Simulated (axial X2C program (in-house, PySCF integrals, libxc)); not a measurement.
**All-electron X2C curves of VN⁺**

What are the state, bond length, wavenumber and bond energy of VN⁺, and what does spin–orbit coupling change?

Program: an in-house X2C program for linear molecules on PySCF integrals. Level of theory: all-electron X2C, V dyall-cv3z, N dyall-av3z. These are calculated values, not measurements.

**1. Input**

Contents of task.json:

```json
{"zs": [23, 7], "q": 1, "bas": ["dyall-cv3z", "dyall-av3z"], "levels": ["PBE0", "HF", "B3LYP"], "cc": true, "r0": 1.72, "thr": -2.0, "nmax": 90, "npts": 10, "nst": 2, "ntry": 6}
```

Keys: zs atomic numbers; q charge; bas basis sets; levels methods (HF also brings MP2); cc coupled cluster on or off; r0 starting distance in Å; thr threshold in hartree for freezing inner shells (an s shell follows its p shell); nmax most natural virtual spinors; npts points asked for on the curve; nst determinants followed; ntry starts of the search.

Command:

```bash
python so2c.py task.json out
```

Spin-free means the one-electron spin-free X2C Hamiltonian; two-component (2c) means X2C with spin–orbit coupling and atomic mean-field two-electron Coulomb and Gaunt terms. Basis: V dyall-cv3z contracted to [10s10p6d4f2g], N dyall-av3z contracted to [7s7p3d2f]; Gaussian nuclei, density fitting. Masses: V 50.944 u, N 14.003 u.

Notation: σ, π±, δ± give the projection m of an orbital's angular momentum (0, ±1, ±2), α and β its spin, Λ and M_S the sums; ω is the projection of a spinor's total angular momentum and Ω the sum. Logs are in hartree.

The results follow Hamiltonian by Hamiltonian and level by level.

**2. Which state to follow**

PBE0 moves the distance from 1.720 Å to 1.492 Å and compares determinants there.

Spin-free determinants:

```tsv
ΔE (eV)	state	open shells
0.00	M_S = 1/2, Λ = 2	beyond closed shells: δ+α
1.73	M_S = 3/2, Λ = 0	beyond closed shells: σα, δ+α, δ-α
2.03	M_S = 1/2, Λ = 0	beyond closed shells: σβ, δ+α, δ-α
2.37	M_S = 1/2, Λ = 0	beyond closed shells: σα
2.37	M_S = 3/2, Λ = 1	beyond closed shells: π+α, π+β, π-α, δ+α, δ-α
2.50	M_S = 1/2, Λ = 1	beyond closed shells: π+α, π+β, π-β, δ+α, δ-α
2.94	M_S = 3/2, Λ = 2	beyond closed shells: 2 × σα, δ+α
```

Two-component determinants:

| ΔE (eV) | state | open shells |
| --- | --- | --- |
| 0.00 | Ω = 3/2 | excess of +ω over −ω: ω = 3/2 |
| 0.04 | Ω = 5/2 | excess of +ω over −ω: ω = 5/2 |
| 1.75 | Ω = 3/2 | excess of +ω over −ω: ω = 1/2, ω = -3/2, ω = 5/2 |
| 2.06 | Ω = 1/2 | excess of +ω over −ω: ω = -1/2, ω = -3/2, ω = 5/2 |
| 2.39 | Ω = 1/2 | excess of +ω over −ω: ω = 1/2 |
| 2.52 | Ω = 1/2 | excess of +ω over −ω: 2 × ω = 3/2, ω = -5/2 |
| 2.94 | Ω = 1/2 | excess of +ω over −ω: 2 × ω = -1/2, ω = 3/2 |

**3. PBE0, spin-free**

State followed: M_S = 1/2, Λ = 2 (beyond closed shells: δ+α). The scan is laid around 1.492 Å, a first estimate of the minimum, and this SCF restarts from the orbitals of the search.

The SCF at the reference distance of 1.492 Å:

```text
spin-free X2C-1e  PBE0
basis functions 173  fitting functions 930  grid points 5071
iter        total energy     max residual
   1      -1003.473966084     5.53e-05
   2      -1003.473966217     4.74e-05
   3      -1003.473966269     6.02e-05
   4      -1003.473966312     2.04e-05
   5      -1003.473966319     5.66e-06
converged
one-electron -1483.03592088  Coulomb 474.55837602  exact exchange -12.71926151  xc functional -39.38006274  nuclear repulsion 57.10290279
```

Along the bond, energies from the lowest point:

```tsv
R (Å)	E (eV)	μ (D)	HOMO (eV)	LUMO (eV)	iterations
1.298	1.4622	-4.13	-13.30	-8.94	36
1.358	0.6064	-4.47	-13.52	-9.13	35
1.403	0.2332	-4.70	-13.68	-9.26	35
1.447	0.0436	-4.90	-13.82	-9.39	32
1.492	0.0000	-5.07	-13.96	-9.50	5
1.544	0.0872	-5.21	-14.09	-9.62	35
1.596	0.2668	-5.28	-14.17	-9.69	33
1.664	0.5451	-5.27	-14.05	-9.69	36
1.746	0.8813	-5.18	-13.68	-9.60	36
1.865	2.3150	-5.35	-13.21	-9.06	38
```

Dipoles are positive if N is the positive end and refer to the centre of mass.

Outer orbitals at the reference distance:

```tsv
symmetry	occupied	ε (eV)	atomic character
σβ	yes	-25.90	60% N s, 18% V d, 11% V p
σα	yes	-25.32	58% N s, 20% V d, 10% V p
π+α	yes	-15.35	51% V d, 43% N p
π+β	yes	-15.31	55% N p, 37% V d, 3% V f
π-β	yes	-15.31	55% N p, 37% V d, 3% V f
π-α	yes	-15.27	49% V d, 44% N p
σα	yes	-14.86	45% V d, 40% N p, 8% N s
σβ	yes	-14.81	51% N p, 36% V d, 6% N s
δ+α	yes	-13.96	97% V d
δ-α	no	-9.50	96% V d
σα	no	-9.15	52% V s, 21% N p, 9% V d
σβ	no	-8.54	53% V s, 17% N p, 12% V d
δ+β	no	-8.16	96% V d, 2% N d
```

PBE0 fields in the half plane through the axis: z from -2.4 to 3.6 Å across, distance from the axis 0.15 to 2.25 Å upwards; V lies at z = 0 and N at z = 1.492 Å; the ELF is damped to zero where the density is low.

log10 density (e/bohr³). Ten even steps from '0' (-5.70 ) to '9' (1.40 ):
```
000111222223322221110
001122233333333322211
012223333444444333221
122333444455555443321
123344555555555544332
223445667666666654432
233456778777777655432
233456789877787765432
```

ELF. Ten even steps from ' ' (0.00 ) to '@' (0.90 ):
```
                                          
                      ........            
                      ::==--::::..        
                    ..==****++==::..      
              ....  ..++%%%%####++--..    
          ..::++**==::**@@@@@@@@##++::    
      ....--**%%@@%%==##%%##@@@@@@##==..  
      ..--**@@==@@--**##::%%==@@@@%%++..  
```

No constants are quoted: the solution changes its character somewhere along the scan, so the fit is set aside.

**4. HF, spin-free**

The SCF at the reference distance of 1.492 Å:

```text
spin-free X2C-1e  HF
basis functions 173  fitting functions 930  grid points 5071
iter        total energy     max residual
   1      -1002.251688122     2.01e-01
   2      -1002.271685804     3.34e-02
   3      -1002.277914687     9.38e-02
   4      -1002.285719436     2.34e-02
   5      -1002.294145394     3.32e-02
   6      -1002.304356554     7.16e-02
   7      -1002.307564154     7.95e-02
   8      -1002.313441760     4.05e-02
   9      -1002.315531989     1.03e-02
  10      -1002.316141902     2.92e-03
  11      -1002.316179924     1.75e-03
  12      -1002.316211922     6.63e-04
  13      -1002.316222840     6.66e-04
  14      -1002.316238679     6.27e-04
  15      -1002.316246463     4.18e-04
  16      -1002.316252014     3.13e-04
  17      -1002.316254235     1.54e-04
  18      -1002.316255296     1.61e-04
  19      -1002.316255898     1.24e-04
  20      -1002.316256303     6.09e-05
  21      -1002.316256467     4.56e-05
  22      -1002.316256507     2.95e-05
  23      -1002.316256515     1.09e-05
  24      -1002.316256516     3.85e-06
  25      -1002.316256516     8.29e-07
converged
one-electron -1482.81905623  Coulomb 474.54380440  exact exchange -51.14390747  xc functional 0.00000000  nuclear repulsion 57.10290279
```

No constants are quoted: the lowest point is the long end of the scan.

**5. B3LYP, spin-free**

The SCF at the reference distance of 1.492 Å:

```text
spin-free X2C-1e  B3LYP
basis functions 173  fitting functions 930  grid points 5071
iter        total energy     max residual
   1      -1003.766430593     4.27e-02
   2      -1003.767852483     2.00e-03
   3      -1003.767902152     1.75e-03
   4      -1003.767918396     1.47e-03
   5      -1003.767936605     9.49e-04
   6      -1003.767954870     3.09e-04
   7      -1003.767958431     1.49e-04
   8      -1003.767959127     6.41e-05
   9      -1003.767959169     1.11e-05
  10      -1003.767959170     2.08e-06
converged
one-electron -1483.09338742  Coulomb 474.61109801  exact exchange -10.17214262  xc functional -42.21642992  nuclear repulsion 57.10290279
```

Re = 1.497 Å, ωe = 1187 cm⁻¹, Be = 0.6847 cm⁻¹, De = 4.12 eV, μ = -5.00 D.

**6. Correlated methods, spin-free**

Correlated methods: 9 electrons correlated (frozen shells, counted by type: V 3 s, 2 p; N 1 s), 279 virtual spinors in MP2, 90 natural virtuals in coupled cluster.

Output of the correlated part at 1.492 Å:

```text
correlated 9  virtual 279  natural virtual 90  E(MP2) -0.292873045  MP2 remainder -0.008835362
iter   CCSD correlation   residual
   1     -0.273014718   1.98e-01
   2     -0.292269623   1.25e-01
   3     -0.319203143   8.24e-02
   4     -0.328988256   3.58e-02
   5     -0.331135775   1.28e-02
   6     -0.331571450   6.28e-03
   7     -0.331612132   3.57e-03
   8     -0.331668402   1.83e-03
   9     -0.331627647   7.32e-04
  10     -0.331657033   2.45e-04
  11     -0.331651628   1.26e-04
  12     -0.331655783   5.87e-05
  13     -0.331653449   2.72e-05
  14     -0.331652354   1.36e-05
  15     -0.331651171   7.92e-06
  16     -0.331650521   3.93e-06
  17     -0.331650138   2.17e-06
  18     -0.331649947   1.21e-06
  19     -0.331649804   6.05e-07
  20     -0.331649816   2.85e-07
(T) -0.021484325  T1 0.1623  D1 0.2408  max T2 0.102
```

T1 in the output is the amplitude norm over the root of the electron number; divide by √2 for the Lee–Taylor value.

MP2: No constants are quoted: the reference is strongly spin-contaminated.

CCSD: Re = 1.503 Å, ωe = 1078 cm⁻¹, Be = 0.679 cm⁻¹, De = 3.31 eV. T1 at Re = 0.117 (Lee–Taylor, the printed value over √2).

CCSD(T): Re = 1.497 Å, ωe = 1088 cm⁻¹, Be = 0.6849 cm⁻¹, De = 3.80 eV. T1 at Re = 0.116 (Lee–Taylor, the printed value over √2).

**7. A higher determinant, spin-free**

State: M_S = 3/2, Λ = 0 (beyond closed shells: σα, δ+α, δ-α).

Output at the reference distance:

```text
spin-free X2C-1e  PBE0
basis functions 173  fitting functions 930  grid points 5071
iter        total energy     max residual
   1      -1003.410518928     2.42e-05
   2      -1003.410518944     1.48e-05
   3      -1003.410518948     2.29e-05
   4      -1003.410518951     9.22e-06
converged
one-electron -1483.35169652  Coulomb 475.01508147  exact exchange -12.75021263  xc functional -39.42659406  nuclear repulsion 57.10290279
```

```tsv
R (Å)	E above the lowest PBE0 point (eV)
1.298	4.325
1.358	3.108
1.403	2.463
1.447	2.013
1.492	1.726
1.544	1.564
1.596	1.548
1.664	1.680
1.746	1.966
```

Re = 1.577 Å, ωe = 1053 cm⁻¹, ωexe = 10.9 cm⁻¹, Be = 0.6175 cm⁻¹, μ = -4.34 D.

**8. The spin-free curves together**

Energy (eV) of the followed determinant, spin-free, from each level's lowest point:

```tsv
R (Å)	PBE0 (jumps)	HF	MP2 (spin-contaminated)	CCSD	CCSD(T)	B3LYP
1.298	1.462	3.236	0.788	n/a	n/a	1.628
1.358	0.606	2.526	0.000	0.685	0.649	0.718
1.403	0.233	2.122	0.273	0.293	0.262	0.305
1.447	0.044	1.738	0.706	0.081	0.066	0.078
1.492	0.000	1.385	1.030	0.000	0.000	0.000
1.544	0.087	1.030	1.309	0.033	0.049	0.055
1.596	0.267	0.738	1.533	0.163	0.193	0.220
1.664	0.545	0.447	1.772	0.412	0.459	0.512
1.746	0.881	0.202	2.030	n/a	n/a	0.887
1.865	2.315	0.000	2.378	n/a	n/a	1.390
```

**9. PBE0, 2c**

State followed: Ω = 3/2 (excess of +ω over −ω: ω = 3/2). The scan is laid around 1.492 Å, a first estimate of the minimum, and this SCF restarts from the orbitals of the search.

Output at 1.492 Å:

```text
two-component X2C + atomic mean field  PBE0
basis functions 173  fitting functions 930  grid points 5071
iter        total energy     max residual
   1      -1003.253270577     2.14e-05
   2      -1003.253270582     3.19e-05
   3      -1003.253270586     1.47e-05
converged
one-electron -1482.48702458  Coulomb 474.44447896  exact exchange -12.71600273  xc functional -39.37008292  nuclear repulsion 57.10290279  atomic mean-field constant -0.22754210
```

Along the bond, energies from the lowest point:

```tsv
R (Å)	E (eV)	μ (D)	HOMO (eV)	LUMO (eV)	iterations
1.298	1.4608	-4.13	-13.33	-8.92	37
1.358	0.6057	-4.47	-13.54	-9.11	36
1.403	0.2327	-4.69	-13.70	-9.24	37
1.447	0.0434	-4.89	-13.85	-9.37	38
1.492	0.0000	-5.06	-13.98	-9.48	3
1.544	0.0873	-5.21	-14.11	-9.60	38
1.596	0.2672	-5.28	-14.19	-9.67	36
1.664	0.5458	-5.26	-14.05	-9.67	37
1.746	0.8822	-5.18	-13.68	-9.58	37
1.865	1.3310	-5.05	-13.23	-9.46	42
```

Dipoles are positive if N is the positive end and refer to the centre of mass.

Outer spinors at the reference distance:

| ω | occupied | ε (eV) | atomic character | λ mixture |
| --- | --- | --- | --- | --- |
| 1/2 | yes | -25.90 | 60% N s, 18% V d, 11% V p | 100% σ |
| -1/2 | yes | -25.32 | 58% N s, 20% V d, 10% V p | 100% σ |
| 1/2 | yes | -15.36 | 51% V d, 43% N p | 100% π |
| -1/2 | yes | -15.31 | 55% N p, 37% V d, 3% V f | 100% π |
| 3/2 | yes | -15.30 | 55% N p, 37% V d, 3% V f | 100% π |
| -3/2 | yes | -15.26 | 49% V d, 44% N p | 100% π |
| -1/2 | yes | -14.86 | 45% V d, 40% N p, 8% N s | 100% σ |
| 1/2 | yes | -14.81 | 51% N p, 36% V d, 6% N s | 100% σ |
| 3/2 | yes | -13.98 | 97% V d | 100% δ |
| -5/2 | no | -9.48 | 96% V d | 100% δ |
| -1/2 | no | -9.15 | 52% V s, 21% N p, 9% V d | 100% σ |
| 1/2 | no | -8.54 | 53% V s, 17% N p, 12% V d | 100% σ |
| -3/2 | no | -8.18 | 96% V d, 2% N d | 100% δ |

PBE0 fields in the half plane through the axis: z from -2.4 to 3.6 Å across, distance from the axis 0.15 to 2.25 Å upwards; V lies at z = 0 and N at z = 1.492 Å; the ELF is damped to zero where the density is low.

log10 density (e/bohr³). Ten even steps from '0' (-5.69 ) to '9' (1.40 ):
```
000111222223322221110
001122233333333322211
011223333444444333221
122333444455554443321
123344555555555544332
223445667666666654432
233456778777777655432
233456789877787765432
```

ELF. Ten even steps from ' ' (0.00 ) to '@' (0.90 ):
```
                                          
                      ........            
                      ::==--::::..        
                    ..==****++==::..      
              ....  ..++%%%%####++--..    
          ..::++**==::**@@@@@@@@##++::    
      ....--**%%@@%%==##%%##@@@@@@##==..  
      ..--**@@==@@--**##::%%==@@@@%%++..  
```

Re = 1.484 Å, ωe = 1208 cm⁻¹, Be = 0.6965 cm⁻¹, De = 3.79 eV, μ = -5.04 D.

**10. HF, 2c**

The SCF at the reference distance of 1.492 Å:

```text
two-component X2C + atomic mean field  HF
basis functions 173  fitting functions 930  grid points 5071
iter        total energy     max residual
   1      -1002.031195868     2.01e-01
   2      -1002.051203527     3.33e-02
   3      -1002.057407619     9.37e-02
   4      -1002.065206216     2.34e-02
   5      -1002.073597509     3.30e-02
   6      -1002.083788468     7.14e-02
   7      -1002.086961326     7.96e-02
   8      -1002.092873722     4.06e-02
   9      -1002.094971330     1.06e-02
  10      -1002.095597778     2.93e-03
  11      -1002.095636402     1.77e-03
  12      -1002.095669535     6.69e-04
  13      -1002.095680713     6.70e-04
  14      -1002.095696810     6.21e-04
  15      -1002.095704467     4.17e-04
  16      -1002.095709885     3.02e-04
  17      -1002.095712082     1.57e-04
  18      -1002.095713177     1.65e-04
  19      -1002.095713813     1.26e-04
  20      -1002.095714234     6.07e-05
  21      -1002.095714400     4.55e-05
  22      -1002.095714440     2.92e-05
  23      -1002.095714447     1.07e-05
  24      -1002.095714449     3.99e-06
  25      -1002.095714449     2.43e-06
converged
one-electron -1482.27334488  Coulomb 474.43330634  exact exchange -51.13103660  xc functional 0.00000000  nuclear repulsion 57.10290279  atomic mean-field constant -0.22754210
```

No constants are quoted: the lowest point is the long end of the scan.

**11. B3LYP, 2c**

The SCF at the reference distance of 1.492 Å:

```text
two-component X2C + atomic mean field  B3LYP
basis functions 173  fitting functions 930  grid points 5071
iter        total energy     max residual
   1      -1003.545607449     4.32e-02
   2      -1003.547029227     2.03e-03
   3      -1003.547078071     1.76e-03
   4      -1003.547094718     1.50e-03
   5      -1003.547114716     8.74e-04
   6      -1003.547131658     3.06e-04
   7      -1003.547135359     1.42e-04
   8      -1003.547136028     6.56e-05
   9      -1003.547136070     9.26e-06
  10      -1003.547136071     1.96e-06
converged
one-electron -1482.54508356  Coulomb 474.49783951  exact exchange -10.16954570  xc functional -42.20570700  nuclear repulsion 57.10290279  atomic mean-field constant -0.22754210
```

Re = 1.497 Å, ωe = 1187 cm⁻¹, Be = 0.6848 cm⁻¹, De = 4.14 eV, μ = -5.00 D.

**12. Correlated methods, 2c**

Correlated methods: 9 electrons correlated (frozen shells, counted by type: V 3 s, 2 p; N 1 s), 279 virtual spinors in MP2, 90 natural virtuals in coupled cluster.

Output of the correlated part at 1.492 Å:

```text
correlated 9  virtual 279  natural virtual 90  E(MP2) -0.292845949  MP2 remainder -0.008832413
iter   CCSD correlation   residual
   1     -0.273003446   1.98e-01
   2     -0.292255646   1.25e-01
   3     -0.319188228   8.24e-02
   4     -0.328965601   3.58e-02
   5     -0.331108088   1.28e-02
   6     -0.331542024   6.26e-03
   7     -0.331581710   3.55e-03
   8     -0.331637693   1.82e-03
   9     -0.331597070   7.27e-04
  10     -0.331626252   2.43e-04
  11     -0.331620909   1.25e-04
  12     -0.331625018   5.80e-05
  13     -0.331622710   2.69e-05
  14     -0.331621622   1.35e-05
  15     -0.331620442   7.86e-06
  16     -0.331619797   3.90e-06
  17     -0.331619416   2.15e-06
  18     -0.331619228   1.20e-06
  19     -0.331619087   5.99e-07
  20     -0.331619099   2.81e-07
(T) -0.021472047  T1 0.1623  D1 0.2411  max T2 0.102
```

MP2: No constants are quoted: the reference is strongly spin-contaminated.

CCSD: No constants are quoted: the points don't follow one smooth fit.

CCSD(T): No constants are quoted: the points don't follow one smooth fit.

**13. A higher determinant, 2c**

State: Ω = 5/2 (excess of +ω over −ω: ω = 5/2).

Output at the reference distance:

```text
two-component X2C + atomic mean field  PBE0
basis functions 173  fitting functions 930  grid points 5071
iter        total energy     max residual
   1      -1003.251757907     1.84e-05
   2      -1003.251757911     2.56e-05
   3      -1003.251757914     1.16e-05
converged
one-electron -1482.47460592  Coulomb 474.43282325  exact exchange -12.71583277  xc functional -39.36950316  nuclear repulsion 57.10290279  atomic mean-field constant -0.22754210
```

```tsv
R (Å)	E above the lowest PBE0 point (eV)
1.298	1.501
1.358	0.646
1.403	0.273
1.447	0.084
1.492	0.041
1.544	0.129
1.596	0.309
1.664	0.587
1.746	0.924
```

Re = 1.484 Å, ωe = 1208 cm⁻¹, Be = 0.6966 cm⁻¹, μ = -5.03 D. Te = 0.04 eV.

**14. The 2c curves together**

Energy (eV) of the followed determinant, 2c, from each level's lowest point:

```tsv
R (Å)	PBE0	HF	MP2 (spin-contaminated)	CCSD	CCSD(T)	B3LYP
1.298	1.461	3.234	0.790	n/a	n/a	1.627
1.358	0.606	2.525	0.000	0.676	0.634	0.717
1.403	0.233	2.122	0.273	0.278	0.242	0.305
1.447	0.043	1.739	0.708	0.077	0.062	0.078
1.492	0.000	1.386	1.033	0.000	0.000	0.000
1.544	0.087	1.031	1.313	0.036	0.053	0.055
1.596	0.267	0.738	1.536	0.164	0.194	0.220
1.664	0.546	0.447	1.775	0.410	0.456	0.513
1.746	0.882	0.202	2.033	n/a	n/a	0.887
1.865	1.331	0.000	2.380	n/a	n/a	1.391
```

The whole job took 3.2 min on 1 thread of AMD EPYC 7B13 (Zen 3), shared host; peak memory 0.57 GiB.

**15. What came out**

Lowest determinant that the search found at its distance, spin-free: M_S = 1/2, Λ = 2 (beyond closed shells: δ+α).

Lowest determinant that the search found at its distance, 2c: Ω = 3/2 (excess of +ω over −ω: ω = 3/2).

```tsv
Hamiltonian	level	Re (Å)	ωe (cm⁻¹)	De (eV)	μ (D)
spin-free	CCSD	1.503	1078	3.31	n/a
spin-free	CCSD(T)	1.497	1088	3.80	n/a
spin-free	B3LYP	1.497	1187	4.12	-5.00
2c	PBE0	1.484	1208	3.79	-5.04
2c	B3LYP	1.497	1187	4.14	-5.00
```

Dipoles are positive if N is the positive end and refer to the centre of mass. No constants: spin-free PBE0 (the solution changes its character somewhere along the scan, so the fit is set aside); spin-free HF (the lowest point is the long end of the scan); spin-free MP2 (the reference is strongly spin-contaminated); 2c HF (the lowest point is the long end of the scan); 2c MP2 (the reference is strongly spin-contaminated); 2c CCSD (the points don't follow one smooth fit); 2c CCSD(T) (the points don't follow one smooth fit).

Time per point (s) on 1 thread of AMD EPYC 7B13 (Zen 3), shared host (2c runs); the times are rough: PBE0 1.3, B3LYP 1.4.

**Reading.** At B3LYP, going from spin-free to two-component changes Re by 0 mÅ, ωe by 0.0 %, which is small (part of it comes from the scalar share of the two-electron terms). De moves by +0.02 eV; both De rest on single-determinant atoms, which can miss part of an open shell's spin–orbit lowering.

De refers to V+ + N, each in the lowest determinant found, which need not be this curve's own limit. The state is a single determinant with fixed occupations, the lowest that a limited PBE0 search found. De is counted from the lowest determinant-based energies of the atoms at the same level, without counterpoise correction. Density functionals use the spin component along the axis (collinear). Coupled cluster ran in a truncated set of natural virtual spinors; the MP2 energy of the rest was added. The spin-free determinant is spin-contaminated at some levels. T1 at Re is 0.117 (Lee–Taylor), above the customary mark of 0.02.
